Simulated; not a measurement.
# CH₂BClS₂: two torsions

Aim: map the energy of CH₂BClS₂, SMILES S=CB(S)Cl over two coordinates, and find its wells, ridges and stiffness.

Program: an electronic-structure code. Level of theory: RKS PBE-D4/def2-SVP. These are calculated values, not measurements.

### Step 1. Where the work starts

SMILES `S=CB(S)Cl`, 7 atoms, charge 0, spin multiplicity 1.

Atoms are counted from 1 here; the program's logs count them from 0.

Bond lengths: S1–C2 1.636 Å, C2–B3 1.575 Å, C2–H6 1.116 Å, B3–S4 1.802 Å, B3–Cl5 1.758 Å, S4–H7 1.366 Å. Angles: S1–C2–B3 124.8°, S1–C2–H6 118.3°, B3–C2–H6 116.8°, C2–B3–S4 120.7°, C2–B3–Cl5 121.8°, S4–B3–Cl5 117.5°, B3–S4–H7 95.8°.

Coordinates:

```mol
CH2BClS2
  3D, bonds by distance, orders not assigned

  7  6  0  0  0  0  0  0  0  0999 V2000
   -1.8161    1.5756    0.5682 S   0  0
   -0.6621    0.4158    0.5657 C   0  0
    0.2478    0.0544   -0.6686 B   0  0
    1.4731   -1.2617   -0.5550 S   0  0
    0.1125    0.9070   -2.2003 Cl  0  0
   -0.4992   -0.1707    1.5005 H   0  0
    1.2052   -1.5883    0.7438 H   0  0
  1  2  8  0
  2  3  8  0
  2  6  8  0
  3  4  8  0
  3  5  8  0
  4  7  8  0
M  END
```

This geometry comes from a loose relaxation at PBE in a small basis, which is not shown.

### Step 2. Relaxing the molecule

File input.yaml:

```yaml
crystal:
  periodic: [false, false, false]
  atoms:
    - { symbol: S, position_ang: [-1.816093, 1.575627, 0.568201] }
    - { symbol: C, position_ang: [-0.66207, 0.41581, 0.565679] }
    - { symbol: B, position_ang: [0.247827, 0.054407, -0.668593] }
    - { symbol: S, position_ang: [1.47309, -1.261705, -0.555033] }
    - { symbol: Cl, position_ang: [0.112507, 0.90702, -2.200261] }
    - { symbol: H, position_ang: [-0.499246, -0.170712, 1.500519] }
    - { symbol: H, position_ang: [1.205184, -1.588347, 0.743788] }
basis:
  gaussian: { orbitals: def2-SVP }
hamiltonian:
  xc: pbe
  dispersion: d4
output:
  forces: true
relax:
  f_tol: 0.003
  max_steps: 120
```

On the command line:

```console
dft run input.yaml --threads 1 --pin off --max-ram 2560MiB --backend cpu --events-out ev --progress --plain --runs-dir out
```

Standard output, shortened:

```text
Warning: RAYON_NUM_THREADS=1 ignored (pool sized by the plan → 1); use --threads N
[...]
Functional definition: PBE
[...]
1033 factors; their error is unknown
[...]
mean field -35911.65626462 eV, -1319.7290259299 hartree, gradient 3.3e-5 eV, S^2 0.000000; 0 other end points of the search recorded, 0 dependent functions left out
[...]
reference -35911.65629147 eV, -1319.7290269165 hartree; 31, 31 occupied and 61, 61 virtual orbitals, 1033 factors
relax step   1: F+E_penalty+E_count = -35911.89042531 eV  Δ(F+E_penalty+E_count) = +0.000e0 eV  max|allowed force component| = 5.562e-3 eV/Å  Δτ_max = 0.0000 Å  (29 SCF iters, accepted)
[...]
relax step   2: F+E_penalty+E_count = -35911.89042826 eV  Δ(F+E_penalty+E_count) = -2.954e-6 eV  max|allowed force component| = 2.785e-3 eV/Å  Δτ_max = 0.0009 Å  (21 SCF iters, accepted)
1033 factors; their error is unknown
[...]
mean field -35911.65625578 eV, -1319.7290256050 hartree, gradient 7.6e-5 eV, S^2 0.000000; 1 other end points of the search recorded, 0 dependent functions left out
[...]
reference -35911.65628263 eV, -1319.7290265916 hartree; 31, 31 occupied and 61, 61 virtual orbitals, 1033 factors
Total energy: -35911.89045511 eV, -1319.7376322716 hartree
Atom 0 at    -1.815729     1.576158     0.567659 Å, force     0.000690     0.000414    -0.000855 eV/Å
Atom 1 at    -0.662169     0.415893     0.565816 Å, force    -0.000611    -0.001499     0.002785 eV/Å
Atom 2 at     0.247902     0.054442    -0.668252 Å, force    -0.001127    -0.000113    -0.000026 eV/Å
Atom 3 at     1.473283    -1.261617    -0.555136 Å, force    -0.000089     0.000715    -0.000059 eV/Å
Atom 4 at     0.111930     0.906922    -2.199917 Å, force     0.000567    -0.000142    -0.000067 eV/Å
Atom 5 at    -0.500003    -0.170881     1.500479 Å, force     0.000184     0.000735    -0.001586 eV/Å
Atom 6 at     1.205985    -1.588818     0.743651 Å, force     0.000387    -0.000111    -0.000192 eV/Å
Dipole moment:     0.164791    -0.298250     0.285401 e Å
```

Wall time 7.7 s (1 thread of Arm Neoverse V2, shared host); peak memory 0.14 GiB.

Step by step:

```csv
step,energy from step 1 (eV),largest force component (eV/Å)
1,0.0000,0.0056
2,0.0000,0.0028
```

Bonds that changed most:

```csv
bond,before (Å),after (Å),change (Å)
C2–H6,1.116,1.115,-0.000
C2–B3,1.575,1.575,-0.000
S4–H7,1.366,1.366,-0.000
B3–Cl5,1.758,1.758,-0.000
B3–S4,1.802,1.802,+0.000
S1–C2,1.636,1.636,-0.000
```

### Step 3. Setting up the map

- dihedral C2–B3–S4–H7: 12 values from −180 to 150 °, periodic
- dihedral S1–C2–B3–S4: 12 values from −180 to 150 °, periodic

Nothing else is relaxed (all other coordinates rigid). Energies count from the relaxed molecule at the same level.

Below, 3 of the grid's runs; all are launched alike.

### Step 4. Point dihedral C2–B3–S4–H7 = −150°, dihedral S1–C2–B3–S4 = −180°

File input.yaml:

```yaml
crystal:
  periodic: [false, false, false]
  atoms:
    - { symbol: S, position_ang: [-1.815729, 1.576158, 0.567659] }
    - { symbol: C, position_ang: [-0.662169, 0.415893, 0.565816] }
    - { symbol: B, position_ang: [0.247902, 0.054442, -0.668252] }
    - { symbol: S, position_ang: [1.487821, -1.247345, -0.548595] }
    - { symbol: Cl, position_ang: [0.097911, 0.893122, -2.206214] }
    - { symbol: H, position_ang: [-0.500003, -0.170881, 1.500479] }
    - { symbol: H, position_ang: [2.35195, -0.699475, -1.453293] }
basis:
  gaussian: { orbitals: def2-SVP }
hamiltonian:
  xc: pbe
  dispersion: d4
output:
  forces: true
```

On the command line:

```console
dft run input.yaml --threads 1 --pin off --max-ram 2560MiB --backend cpu --events-out ev --progress --plain --runs-dir out
```

Standard output, shortened:

```text
Warning: RAYON_NUM_THREADS=1 ignored (pool sized by the plan → 1); use --threads N
[...]
[... 1 set-up line as earlier in the session ...]
[...]
1033 factors; their error is unknown
[...]
mean field -35911.49701774 eV, -1319.7231737148 hartree, gradient 4.4e-5 eV, S^2 0.000000; 1 other end points of the search recorded, 0 dependent functions left out
[...]
reference -35911.49704573 eV, -1319.7231747435 hartree; 31, 31 occupied and 61, 61 virtual orbitals, 1033 factors
Total energy: -35911.73018058 eV, -1319.7317422912 hartree
Atom 0 at    -1.815729     1.576158     0.567659 Å, force    -0.011813     0.111440    -0.002220 eV/Å
Atom 1 at    -0.662169     0.415893     0.565816 Å, force    -0.044978    -0.435075    -0.042126 eV/Å
Atom 2 at     0.247902     0.054442    -0.668252 Å, force    -0.074553     0.222857    -0.207687 eV/Å
Atom 3 at     1.487821    -1.247345    -0.548595 Å, force     0.419628    -0.051921     0.584109 eV/Å
Atom 4 at     0.097911     0.893122    -2.206214 Å, force    -0.081850     0.347151    -0.070084 eV/Å
Atom 5 at    -0.500003    -0.170881     1.500479 Å, force     0.033269     0.040786    -0.049048 eV/Å
Atom 6 at     2.351950    -0.699475    -1.453293 Å, force    -0.239703    -0.235238    -0.212944 eV/Å
Dipole moment:     0.318233    -0.184128    -0.017161 e Å
```

Wall time 2.5 s (1 thread of Arm Neoverse V2, shared host); peak memory 0.12 GiB.

Energy on the map's scale: 15 kJ/mol.

### Step 5. Point dihedral C2–B3–S4–H7 = 0°, dihedral S1–C2–B3–S4 = 0°

File input.yaml:

```yaml
crystal:
  periodic: [false, false, false]
  atoms:
    - { symbol: S, position_ang: [-1.815729, 1.576158, 0.567659] }
    - { symbol: C, position_ang: [-0.662169, 0.415893, 0.565816] }
    - { symbol: B, position_ang: [0.247902, 0.054442, -0.668252] }
    - { symbol: S, position_ang: [0.072349, 0.933498, -2.2312] }
    - { symbol: Cl, position_ang: [1.46741, -1.209015, -0.580565] }
    - { symbol: H, position_ang: [-0.500003, -0.170881, 1.500479] }
    - { symbol: H, position_ang: [-0.933248, 1.758312, -1.814291] }
basis:
  gaussian: { orbitals: def2-SVP }
hamiltonian:
  xc: pbe
  dispersion: d4
output:
  forces: true
```

On the command line:

```console
dft run input.yaml --threads 1 --pin off --max-ram 2560MiB --backend cpu --events-out ev --progress --plain --runs-dir out
```

Standard output, shortened:

```text
Warning: RAYON_NUM_THREADS=1 ignored (pool sized by the plan → 1); use --threads N
[...]
[... 1 set-up line as earlier in the session ...]
[...]
1033 factors; their error is unknown
[...]
mean field -35911.79572780 eV, -1319.7341511073 hartree, gradient 5.9e-5 eV, S^2 0.000000; 1 other end points of the search recorded, 0 dependent functions left out
[...]
reference -35911.79575477 eV, -1319.7341520985 hartree; 31, 31 occupied and 61, 61 virtual orbitals, 1033 factors
Total energy: -35912.03473079 eV, -1319.7429343051 hartree
Atom 0 at    -1.815729     1.576158     0.567659 Å, force    -0.091623     0.072072     0.051915 eV/Å
Atom 1 at    -0.662169     0.415893     0.565816 Å, force     0.056199    -0.182233     0.246591 eV/Å
Atom 2 at     0.247902     0.054442    -0.668252 Å, force    -0.169586     0.448407    -0.594228 eV/Å
Atom 3 at     0.072349     0.933498    -2.231200 Å, force     0.372353    -0.312427    -0.141471 eV/Å
Atom 4 at     1.467410    -1.209015    -0.580565 Å, force     0.052073    -0.138137     0.184383 eV/Å
Atom 5 at    -0.500003    -0.170881     1.500479 Å, force    -0.012454     0.050197    -0.070749 eV/Å
Atom 6 at    -0.933248     1.758312    -1.814291 Å, force    -0.206961     0.062121     0.323557 eV/Å
Dipole moment:    -0.067353     0.016920     0.111591 e Å
```

Run time: 2.9 s. Hardware: 1 thread of Arm Neoverse V2, shared host; peak memory 0.12 GiB.

On the map this point reads −14 kJ/mol.

### Step 6. Grid point dihedral C2–B3–S4–H7 = −30°, dihedral S1–C2–B3–S4 = 120°

File input.yaml:

```yaml
crystal:
  periodic: [false, false, false]
  atoms:
    - { symbol: S, position_ang: [-1.815729, 1.576158, 0.567659] }
    - { symbol: C, position_ang: [-0.662169, 0.415893, 0.565816] }
    - { symbol: B, position_ang: [0.247902, 0.054442, -0.668252] }
    - { symbol: S, position_ang: [2.040862, 0.198891, -0.564345] }
    - { symbol: Cl, position_ang: [-0.434267, -0.503595, -2.189583] }
    - { symbol: H, position_ang: [-0.500003, -0.170881, 1.500479] }
    - { symbol: H, position_ang: [2.045417, 1.222823, 0.33948] }
basis:
  gaussian: { orbitals: def2-SVP }
hamiltonian:
  xc: pbe
  dispersion: d4
output:
  forces: true
```

On the command line:

```console
dft run input.yaml --threads 1 --pin off --max-ram 2560MiB --backend cpu --events-out ev --progress --plain --runs-dir out
```

Standard output, shortened:

```text
Warning: RAYON_NUM_THREADS=1 ignored (pool sized by the plan → 1); use --threads N
[...]
[... 1 set-up line as earlier in the session ...]
[...]
1033 factors; their error is unknown
[...]
mean field -35911.46773961 eV, -1319.7220977636 hartree, gradient 5.1e-5 eV, S^2 0.000000; 1 other end points of the search recorded, 0 dependent functions left out
[...]
reference -35911.46776730 eV, -1319.7220987812 hartree; 31, 31 occupied and 61, 61 virtual orbitals, 1033 factors
Total energy: -35911.70098865 eV, -1319.7306695077 hartree
Atom 0 at    -1.815729     1.576158     0.567659 Å, force     0.037238     0.115941    -0.110078 eV/Å
Atom 1 at    -0.662169     0.415893     0.565816 Å, force    -0.099218    -0.193901    -0.083822 eV/Å
Atom 2 at     0.247902     0.054442    -0.668252 Å, force    -0.210804     0.264688     0.063482 eV/Å
Atom 3 at     2.040862     0.198891    -0.564345 Å, force     0.268788     0.284769    -0.224009 eV/Å
Atom 4 at    -0.434267    -0.503595    -2.189583 Å, force    -0.088171    -0.211960     0.090776 eV/Å
Atom 5 at    -0.500003    -0.170881     1.500479 Å, force     0.096657     0.017305     0.009056 eV/Å
Atom 6 at     2.045417     1.222823     0.339480 Å, force    -0.004490    -0.276842     0.254595 eV/Å
Dipole moment:     0.243580    -0.050779     0.231428 e Å
```

Wall time 2.6 s (1 thread of Arm Neoverse V2, shared host); peak memory 0.12 GiB.

Energy on the map's scale: 18 kJ/mol.

### Step 7. Energy over the grid

144 points were computed. Energies in kJ/mol, from the relaxed molecule at the same level:

```
dihedral S1–C2–B3–S4 (°) ↓, dihedral C2–B3–S4–H7 (°) →  −180  −150  −120  −90  −60  −30    0  30  60  90  120  150
                                                   150     4    15    45   67   50   17    1  13  46  70   53   19
                                                   120     7    18    46   65   49   18    4  15  46  67   53   22
                                                    90     7    21    50   65   45   15    4  18  48  67   50   20
                                                    60     4    19    52   68   42    9    0  17  50  68   48   17
                                                    30     1    16    50   70   44    3   −8  13  49  70   47   14
                                                     0    −1    14    49   71   47    7  −14   7  47  71   49   14
                                                   −30     1    14    47   70   49   13   −8   3  44  70   50   16
                                                   −60     4    17    48   68   50   17    0   9  42  68   52   19
                                                   −90     7    20    50   67   48   18    4  16  45  65   50   21
                                                  −120     7    22    53   67   45   15    4  18  49  65   46   18
                                                  −150     3    19    53   70   45   13    1  17  50  67   45   15
                                                  −180     2    15    48   71   48   14    0  15  48  71   48   15
```

On the same grid, dipole moment (D):

| dihedral S1–C2–B3–S4 (°) ↓, dihedral C2–B3–S4–H7 (°) → | −180 | −150 | −120 | −90 | −60 | −30 | 0 | 30 | 60 | 90 | 120 | 150 |
| --- | --- | --- | --- | --- | --- | --- | --- | --- | --- | --- | --- | --- |
| 150 | 1.83 | 1.75 | 1.47 | 1.05 | 1.38 | 1.86 | 2.10 | 2.17 | 2.06 | 1.75 | 1.65 | 1.78 |
| 120 | 1.80 | 1.62 | 1.32 | 0.93 | 1.12 | 1.63 | 1.98 | 2.15 | 2.23 | 2.21 | 2.06 | 1.94 |
| 90 | 1.79 | 1.41 | 1.02 | 0.71 | 0.84 | 1.30 | 1.68 | 1.93 | 2.13 | 2.33 | 2.35 | 2.12 |
| 60 | 1.73 | 1.30 | 0.86 | 0.60 | 0.41 | 0.78 | 1.19 | 1.51 | 1.79 | 2.09 | 2.20 | 2.05 |
| 30 | 1.52 | 1.27 | 1.01 | 0.93 | 0.42 | 0.42 | 0.69 | 0.98 | 1.34 | 1.66 | 1.75 | 1.68 |
| 0 | 1.37 | 1.36 | 1.31 | 1.29 | 0.87 | 0.55 | 0.63 | 0.55 | 0.87 | 1.29 | 1.31 | 1.36 |
| −30 | 1.52 | 1.69 | 1.75 | 1.67 | 1.34 | 0.98 | 0.69 | 0.42 | 0.42 | 0.93 | 1.00 | 1.27 |
| −60 | 1.73 | 2.06 | 2.20 | 2.09 | 1.79 | 1.51 | 1.19 | 0.79 | 0.41 | 0.60 | 0.87 | 1.30 |
| −90 | 1.79 | 2.12 | 2.35 | 2.33 | 2.13 | 1.93 | 1.68 | 1.30 | 0.84 | 0.71 | 1.02 | 1.41 |
| −120 | 1.80 | 1.93 | 2.06 | 2.21 | 2.24 | 2.15 | 1.98 | 1.63 | 1.12 | 0.93 | 1.32 | 1.62 |
| −150 | 1.83 | 1.78 | 1.64 | 1.75 | 2.07 | 2.17 | 2.10 | 1.86 | 1.38 | 1.05 | 1.47 | 1.75 |
| −180 | 1.85 | 1.77 | 1.49 | 1.28 | 1.73 | 2.05 | 2.13 | 2.05 | 1.73 | 1.28 | 1.49 | 1.77 |

On the same grid, largest force on an atom (eV/Å):

```
dihedral S1–C2–B3–S4 (°) ↓, dihedral C2–B3–S4–H7 (°) →  −180  −150  −120   −90   −60   −30     0    30    60    90   120   150
                                                   150  0.37  0.70  1.26  1.44  1.07  0.49  0.18  0.41  1.01  1.45  1.23  0.71
                                                   120  0.42  0.66  1.23  1.43  1.01  0.45  0.26  0.43  0.96  1.44  1.24  0.69
                                                    90  0.49  0.63  1.17  1.41  0.99  0.45  0.40  0.43  0.95  1.42  1.25  0.68
                                                    60  0.53  0.63  1.13  1.39  1.03  0.45  0.54  0.51  1.00  1.40  1.24  0.68
                                                    30  0.55  0.66  1.13  1.37  1.11  0.59  0.66  0.55  1.07  1.39  1.22  0.71
                                                     0  0.56  0.71  1.17  1.37  1.11  0.66  0.76  0.66  1.12  1.37  1.17  0.70
                                                   −30  0.55  0.71  1.22  1.39  1.06  0.55  0.66  0.59  1.11  1.37  1.13  0.66
                                                   −60  0.53  0.68  1.24  1.40  1.00  0.51  0.53  0.45  1.03  1.39  1.13  0.63
                                                   −90  0.49  0.68  1.25  1.41  0.94  0.43  0.40  0.46  0.99  1.41  1.17  0.62
                                                  −120  0.42  0.69  1.24  1.43  0.95  0.42  0.26  0.45  1.01  1.43  1.23  0.66
                                                  −150  0.37  0.72  1.24  1.45  1.01  0.40  0.16  0.49  1.07  1.44  1.26  0.70
                                                  −180  0.35  0.72  1.25  1.44  1.07  0.46  0.01  0.46  1.07  1.44  1.25  0.72
```

Energy (kJ/mol) at eleven even steps along the easiest path on the interpolated surface, from its minimum near dihedral C2–B3–S4–H7 = 0°, dihedral S1–C2–B3–S4 = 0°: −14, −12, −7, −3, 2, 4, 4, 3, 2, 1, 0.

### Step 8. Outcome

```
                       quantity                                                                                                                                                           value
                   lowest point                                                                                                dihedral C2–B3–S4–H7 = 0°, dihedral S1–C2–B3–S4 = 0°, −14 kJ/mol
         highest computed point                                                                               dihedral C2–B3–S4–H7 = 90°, dihedral S1–C2–B3–S4 = 0°, 85 kJ/mol above the lowest
              dipole moment (D)  0.41 at dihedral C2–B3–S4–H7 = −60°, dihedral S1–C2–B3–S4 = 60° to 2.35 at dihedral C2–B3–S4–H7 = −120°, dihedral S1–C2–B3–S4 = −90°; 0.63 at the lowest point
largest force on an atom (eV/Å)    0.01 at dihedral C2–B3–S4–H7 = 0°, dihedral S1–C2–B3–S4 = −180° to 1.45 at dihedral C2–B3–S4–H7 = 90°, dihedral S1–C2–B3–S4 = 150°; 0.76 at the lowest point
        time for the whole task                                                                                                                                9.4 min on 1 thread, shared host
```

In words: The lowest computed point is at dihedral C2–B3–S4–H7 = 0°, dihedral S1–C2–B3–S4 = 0°, −14 kJ/mol from the relaxed molecule at the same level. There are further wells near dihedral C2–B3–S4–H7 = −180°, dihedral S1–C2–B3–S4 = 0° (13 kJ/mol above the lowest at that grid point); dihedral C2–B3–S4–H7 = 0°, dihedral S1–C2–B3–S4 = −180° (14 kJ/mol above the lowest at that grid point); dihedral C2–B3–S4–H7 = −180°, dihedral S1–C2–B3–S4 = −180° (15 kJ/mol above the lowest at that grid point). The highest computed point, dihedral C2–B3–S4–H7 = 90°, dihedral S1–C2–B3–S4 = 0°, lies 85 kJ/mol above the lowest. On the interpolated surface the easiest way out of the lowest well to the well at dihedral C2–B3–S4–H7 = 0°, dihedral S1–C2–B3–S4 = −180° passes a barrier of about 18 kJ/mol. Round the minimum the valley is somewhat tilted: raising dihedral C2–B3–S4–H7 shifts the best value of dihedral S1–C2–B3–S4 downwards (coupling k₁₂/√(k₁₁k₂₂) about 0.3).
